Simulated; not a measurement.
**FrCl (CsCl type): how the settings move a single-point run**

Aim: see which settings change the result for FrCl (CsCl type), by how much, and at what cost.

Method: reference: DFT PBE, scalar-relativistic, plane waves, PAW.

3 further runs of the same task are left out: 3 that didn't finish.

## 1. The structure to begin with

The structure is cubic, space group Pm-3m (No. 221). Conventional cell: a = 4.293 Å, b = 4.293 Å, c = 4.293 Å, α = 90.00°, β = 90.00°, γ = 90.00°. Fr (site symmetry m-3m) has 8 Cl at 3.72 Å as nearest neighbours. Cl (site symmetry m-3m) is surrounded by 8 Fr at 3.72 Å.

Coordinates:

```cif
data_structure
_symmetry_space_group_name_H-M 'P 1'
_symmetry_Int_Tables_number 1
_cell_length_a 4.2931
_cell_length_b 4.2931
_cell_length_c 4.2931
_cell_angle_alpha 90.000
_cell_angle_beta 90.000
_cell_angle_gamma 90.000
_cell_volume 79.12
loop_
_atom_site_label
_atom_site_type_symbol
_atom_site_fract_x
_atom_site_fract_y
_atom_site_fract_z
_atom_site_occupancy
Fr1 Fr 0.00000 0.00000 0.00000 1
Cl1 Cl 0.50000 0.50000 0.50000 1
```

## 2. Reference

input.yaml reads:

```yaml
crystal:
  lattice:
    - [4.2930525425, 0.0, 0.0]
    - [0.0, 4.2930525425, 0.0]
    - [0.0, 0.0, 4.2930525425]
  atoms:
    - { symbol: Fr, position: [0.0, 0.0, 0.0] }
    - { symbol: Cl, position: [0.5, 0.5, 0.5] }
basis:
  ecutwfc: 600
  ecutrho_ratio: 5
kpoints:
  mp_grid: { grid: [6, 6, 6] }
hamiltonian:
  xc: pbe
scf:
  occupations: { method: gaussian, width: 0.05 }
output:
  forces: true
  stress: true
  eigenvalues: true
```

The run is started by

```
$ dft run input.yaml --threads 2 --pin off --max-ram 3072MiB --backend cpu --events-out ev --progress --plain --runs-dir out
```

Excerpt of the output:

```text
[...]
Basis set: ecut = 600 eV, 2601 PW (Γ), exchange–correlation on 80×80×80 points (8 copies of the dense FFT grid, shifted against one another)
[...]
k-points: 20 of 216
[...]
SCF iter   1: F=—  HF=-15799.173034 eV  |F-HF|=—  |Δ(HF+E_count)|=         —  Δρ=5.47e-2  dr2=4.97e0  ethr=3.10e-3  ⟨swp⟩=6.7  Hψ=1995  notcnv=0
preconditioner: auto → Resta (q_TF=auto, 2.266 Å⁻¹)  ε∞=3.0  [insulator: Δε(μ)=2.222 eV  Ē_g=10.930 eV  σ=0.050 eV  W_gap=1.00  n_scr=18 (ndim 8)  ℏωp=15.6 eV  f_vac=0.000  D(μ)=0.00/eV (n_scr^D=0)  ε∞_Penn≈3.0]
SCF iter   2: F=—  HF=-15797.566219 eV  |F-HF|=—  |Δ(HF+E_count)|=    1.61e0  Δρ=1.40e-2  dr2=4.40e-1  ethr=3.10e-3  ⟨swp⟩=3.2  Hψ=844  notcnv=0
[...]
SCF iter   7: F=—  HF=-15797.372697 eV  |F-HF|=—  |Δ(HF+E_count)|=   1.46e-5  Δρ=6.61e-6  dr2=3.95e-8  ethr=3.85e-10  ⟨swp⟩=6.3  Hψ=2220  notcnv=0
SCF iter   8: F=-15797.372697 eV  HF=-15797.372697 eV  |F-HF|=1.20e-9  |Δ(HF+E_count)|=   1.04e-7  Δρ=1.26e-6  dr2=1.08e-9  ethr=1.52e-10  ⟨swp⟩=2.9  Hψ=1189  notcnv=0
[...]
SCF converged after 8 iterations
Free energy (F): -15797.372697 eV
[...]
E sigma→0 (E₀):  -15797.372697 eV
Fermi energy:    6.126730 eV
[...]
  P = ⅓ Tr σ = 0.0137 GPa (0.137 kbar)
[...]
```

Run time: 1.9 s. Hardware: 2 threads of Arm Neoverse V2, shared host; peak memory 0.48 GiB.

## 3. Changed: accuracy low

Edit input.yaml of step 2 so:

```diff
@@ -20,2 +20,6 @@
   stress: true
-  eigenvalues: true
+  write_density: true
+  write_potential: true
+  elf: true
+  volumetric_format: npy
+accuracy: low
```

The run is started by

```
$ dft run input.yaml --threads 2 --pin off --max-ram 3072MiB --backend cpu --events-out ev --progress --plain --runs-dir out
```

Standard output (excerpt; [...] marks lines left out):

```text
Warning: RAYON_NUM_THREADS=2 ignored (pool sized by the plan → 2); use --threads N
[...]
Pseudopotentials: kind: paw
Pseudopotential: Fr, paw, valence charge 19, recommended cutoff 480 eV (normal), Fr.paw
Pseudopotential: Cl, paw, valence charge 7, recommended cutoff 420 eV (normal), Cl.paw
Functional definition: PBE
[...]
Crystal: 2 atoms, lattice volume = 79.122 Å³
Basis set: ecut = 600 eV, 2601 PW (Γ), exchange–correlation on 80×80×80 points (8 copies of the dense FFT grid, shifted against one another)
Bands: 17, of which v1, the nominal top of the filled ones, is band 13 counted from 1 (12 counted from 0)
Symmetry: 48 space group operations
Space group: Pm-3m (ITA 221), of the structure as read, at distance tolerance 4.3e-5 Å
k-points: 20 of 216
[...]
SCF iter   1: F=—  HF=-15799.173034 eV  |F-HF|=—  |Δ(HF+E_count)|=         —  Δρ=5.47e-2  dr2=4.97e0  ethr=3.10e-3  ⟨swp⟩=6.7  Hψ=1995  notcnv=0
[...]
SCF iter   8: F=-15797.372697 eV  HF=-15797.372697 eV  |F-HF|=1.20e-9  |Δ(HF+E_count)|=   1.04e-7  Δρ=1.26e-6  dr2=1.08e-9  ethr=1.52e-10  ⟨swp⟩=6.5  Hψ=2080  notcnv=0
[...]
SCF converged after 8 iterations
Free energy (F): -15797.372697 eV
[...]
E sigma→0 (E₀):  -15797.372697 eV
Fermi energy:    6.126730 eV
[...]
--- Forces (eV/Å), atoms counted from 1 ---
  atom   1  Fr    -0.00000000    -0.00000000    -0.00000000
  atom   2  Cl     0.00000000    -0.00000000     0.00000000
[...]
--- Stress (GPa, compression-positive) ---
        0.013712      -0.000000       0.000000
        0.000000       0.013712       0.000000
        0.000000       0.000000       0.013712
  P = ⅓ Tr σ = 0.0137 GPa (0.137 kbar)
--- Band table (eV; the first three rows and the last of 20) ---
  k-point 0: bands = ["-46.4234", "-46.4234", "-46.4199", "-46.4199", "-46.4199", "-17.4782", "-8.1515", "-0.9678", "-0.9678", "-0.9678", "3.9556", "3.9556", "3.9556", "8.2973", "9.4753", "9.4753", "14.2766"]
[...]
```

Run time: 2.4 s. Hardware: 2 threads of Arm Neoverse V2, shared host; peak memory 0.48 GiB.

The changed keys (accuracy) make no visible difference here (energy 0.0 meV/atom).

## 4. Variant: occupations.method fermi_dirac, occupations.width 0.3

Edit input.yaml of step 2 so:

```diff
@@ -16,3 +16,3 @@
 scf:
-  occupations: { method: gaussian, width: 0.05 }
+  occupations: { method: fermi_dirac, width: 0.3 }
 output:
@@ -20,2 +20 @@
   stress: true
-  eigenvalues: true
```

The run is started by

```
$ dft run input.yaml --threads 2 --pin off --max-ram 3072MiB --backend cpu --events-out ev --progress --plain --runs-dir out
```

Standard output (excerpt; [...] marks lines left out):

```text
Warning: RAYON_NUM_THREADS=2 ignored (pool sized by the plan → 2); use --threads N
band count auto-derived: 19 (N_el = 26.0; filled up to band 13; 17 by the electrons, moments and atoms)
[...]
[... 4 set-up lines as earlier in the session ...]
[...]
Crystal: 2 atoms, lattice volume = 79.122 Å³
Basis set: ecut = 600 eV, 2601 PW (Γ), exchange–correlation on 80×80×80 points (8 copies of the dense FFT grid, shifted against one another)
Bands: 19, of which v1, the nominal top of the filled ones, is band 13 counted from 1 (12 counted from 0)
[... 2 set-up lines as earlier in the session ...]
k-points: 20 of 216
[...]
SCF iter   1: F=—  HF=-15799.175906 eV  |F-HF|=—  |Δ(HF+E_count)|=         —  Δρ=5.46e-2  dr2=4.97e0  ethr=3.10e-3  ⟨swp⟩=6.4  Hψ=2058  notcnv=0
[...]
SCF iter   8: F=-15797.372793 eV  HF=-15797.372793 eV  |F-HF|=8.48e-10  |Δ(HF+E_count)|=   5.48e-8  Δρ=1.09e-6  dr2=8.07e-10  ethr=7.18e-11  ⟨swp⟩=2.0  Hψ=1239  notcnv=0
[...]
SCF converged after 8 iterations
Free energy (F): -15797.372793 eV
[...]
E sigma→0 (E₀):  -15797.372322 eV
Entropy (-TS):   -0.000943 eV (-0.471 meV/atom)
Fermi energy:    6.796331 eV
[...]
--- Forces (eV/Å), atoms counted from 1 ---
  atom   1  Fr    -0.00000000     0.00000000     0.00000000
  atom   2  Cl     0.00000000    -0.00000000     0.00000000
[...]
--- Stress (GPa, compression-positive) ---
        0.014983       0.000000       0.000000
        0.000000       0.014983       0.000000
        0.000000       0.000000       0.014983
  P = ⅓ Tr σ = 0.0150 GPa (0.150 kbar)
```

Run time: 1.9 s. Hardware: 2 threads of Arm Neoverse V2, shared host; peak memory 0.47 GiB.

Changing the smearing hardly moves the energy: +0.2 meV/atom.

## 5. Variant: ecutwfc 200 eV, preconditioner kerker_dos

Edit input.yaml of step 2 so:

```diff
@@ -9,3 +9,3 @@
 basis:
-  ecutwfc: 600
+  ecutwfc: "200 eV"
   ecutrho_ratio: 5
@@ -17,2 +17,3 @@
   occupations: { method: gaussian, width: 0.05 }
+  mixing: { preconditioner: kerker_dos }
 output:
@@ -20,2 +21,5 @@
   stress: true
-  eigenvalues: true
+  write_density: true
+  write_potential: true
+  elf: true
+  volumetric_format: npy
```

The run is started by

```
$ dft run input.yaml --threads 2 --pin off --max-ram 3072MiB --backend cpu --events-out ev --progress --plain --runs-dir out
```

Standard output (excerpt; [...] marks lines left out):

```text
Warning: basis.ecutwfc = 200 eV is below the records' recommended 480 eV, and the density's cutoff is lower with it unless basis.ecutrho_ratio is high enough to keep the records' density cutoff: compare with a run at a higher cutoff
Warning: basis.ecutrho_ratio = 5 (ecutrho = 1000 eV) is below the records' recommended 2400 eV
Warning: RAYON_NUM_THREADS=2 ignored (pool sized by the plan → 2); use --threads N
[...]
[... 4 set-up lines as earlier in the session ...]
[...]
Crystal: 2 atoms, lattice volume = 79.122 Å³
Basis set: ecut = 200 eV, 485 PW (Γ), exchange–correlation on 48×48×48 points (8 copies of the dense FFT grid, shifted against one another)
Bands: 17, of which v1, the nominal top of the filled ones, is band 13 counted from 1 (12 counted from 0)
[... 2 set-up lines as earlier in the session ...]
k-points: 20 of 216
[...]
SCF iter   1: F=—  HF=-15788.800319 eV  |F-HF|=—  |Δ(HF+E_count)|=         —  Δρ=7.55e-2  dr2=5.00e0  ethr=3.10e-3  ⟨swp⟩=4.9  Hψ=1646  notcnv=0
[...]
SCF iter   7: F=-15786.873261 eV  HF=-15786.873261 eV  |F-HF|=2.76e-9  |Δ(HF+E_count)|=   3.21e-8  Δρ=5.62e-6  dr2=4.59e-8  ethr=3.85e-10  ⟨swp⟩=9.3  Hψ=2350  notcnv=0
[...]
SCF converged after 7 iterations
Free energy (F): -15786.873261 eV
[...]
E sigma→0 (E₀):  -15786.873261 eV
Fermi energy:    6.124586 eV
[...]
--- Forces (eV/Å), atoms counted from 1 ---
  atom   1  Fr    -0.00000000     0.00000000    -0.00000000
  atom   2  Cl     0.00000000    -0.00000000     0.00000000
[...]
--- Stress (GPa, compression-positive) ---
       -0.717777       0.000000       0.000000
        0.000000      -0.717777       0.000000
        0.000000       0.000000      -0.717777
  P = ⅓ Tr σ = -0.7178 GPa (-7.178 kbar)
--- Band table (eV; the first three rows and the last of 20) ---
  k-point 0: bands = ["-47.6504", "-47.6504", "-47.6504", "-47.3339", "-47.3339", "-17.8917", "-8.1812", "-1.0620", "-1.0620", "-1.0620", "3.9896", "3.9896", "3.9896", "8.2590", "9.5232", "9.5232", "14.3567"]
[...]
```

Run time: 0.55 s. Hardware: 2 threads of Arm Neoverse V2, shared host; peak memory 0.28 GiB.

Changing the cutoff and mixing moves the energy by +5.25 eV/atom, and the pressure goes from 0.0 to -0.7 GPa and the gap on the mesh goes from 4.34 to 4.27 eV. The lower cutoff gives the higher energy: the smaller basis describes the state less well. The log warns that the cutoff is under what these potentials recommend, so the shift is basis error. These settings are too coarse to quote as the system's properties.

## 6. All runs together

```
                                                     run     ending        energy change  pressure (GPa)  gap (eV)  force (eV/Å)  cycles    time
                                               reference  converged                    0             0.0      4.34          0.00       8   1.9 s
                                         1: accuracy low  converged         0.0 meV/atom             0.0      4.34          0.00       8   2.4 s
2: occupations.method fermi_dirac, occupations.width 0.3  converged  +0.2 meV/atom (σ→0)             0.0      4.34          0.00       8   1.9 s
            3: ecutwfc 200 eV, preconditioner kerker_dos  converged        +5.25 eV/atom            -0.7      4.27          0.00       7  0.55 s
```

Times don't compare one to one where runs were asked for different outputs or read a saved state (see the inputs); cycles may leave out searches for a lower state.

Residual by cycle in the longest SCF loop of each run; runs are numbered as in the table. The quantity is the density residual dr2, in eV.

```
cycle  reference    run 1    run 2   run 3
    1       4.97     4.97     4.97       5
    2       0.44     0.44    0.399   0.662
    3     0.0588   0.0588   0.0544  0.0724
    4    0.00196  0.00196  0.00163  0.0014
    5     1.0e-4   1.0e-4   1.1e-4  1.3e-5
    6     2.7e-6   2.7e-6   2.1e-6  8.8e-7
    7     4.0e-8   4.0e-8   1.9e-8  4.6e-8
    8     1.1e-9   1.1e-9  8.1e-10       -
```

**Reading.** Run 3 ran under the cutoff that the potentials recommend, as the log warns, so basis error is mixed into its values. The gap of the reference lacks spin-orbit coupling, though the cell holds Fr.

The gaps are Kohn-Sham values of a semilocal functional, not quasiparticle or optical gaps. Such gaps usually fall short of the measured ones.
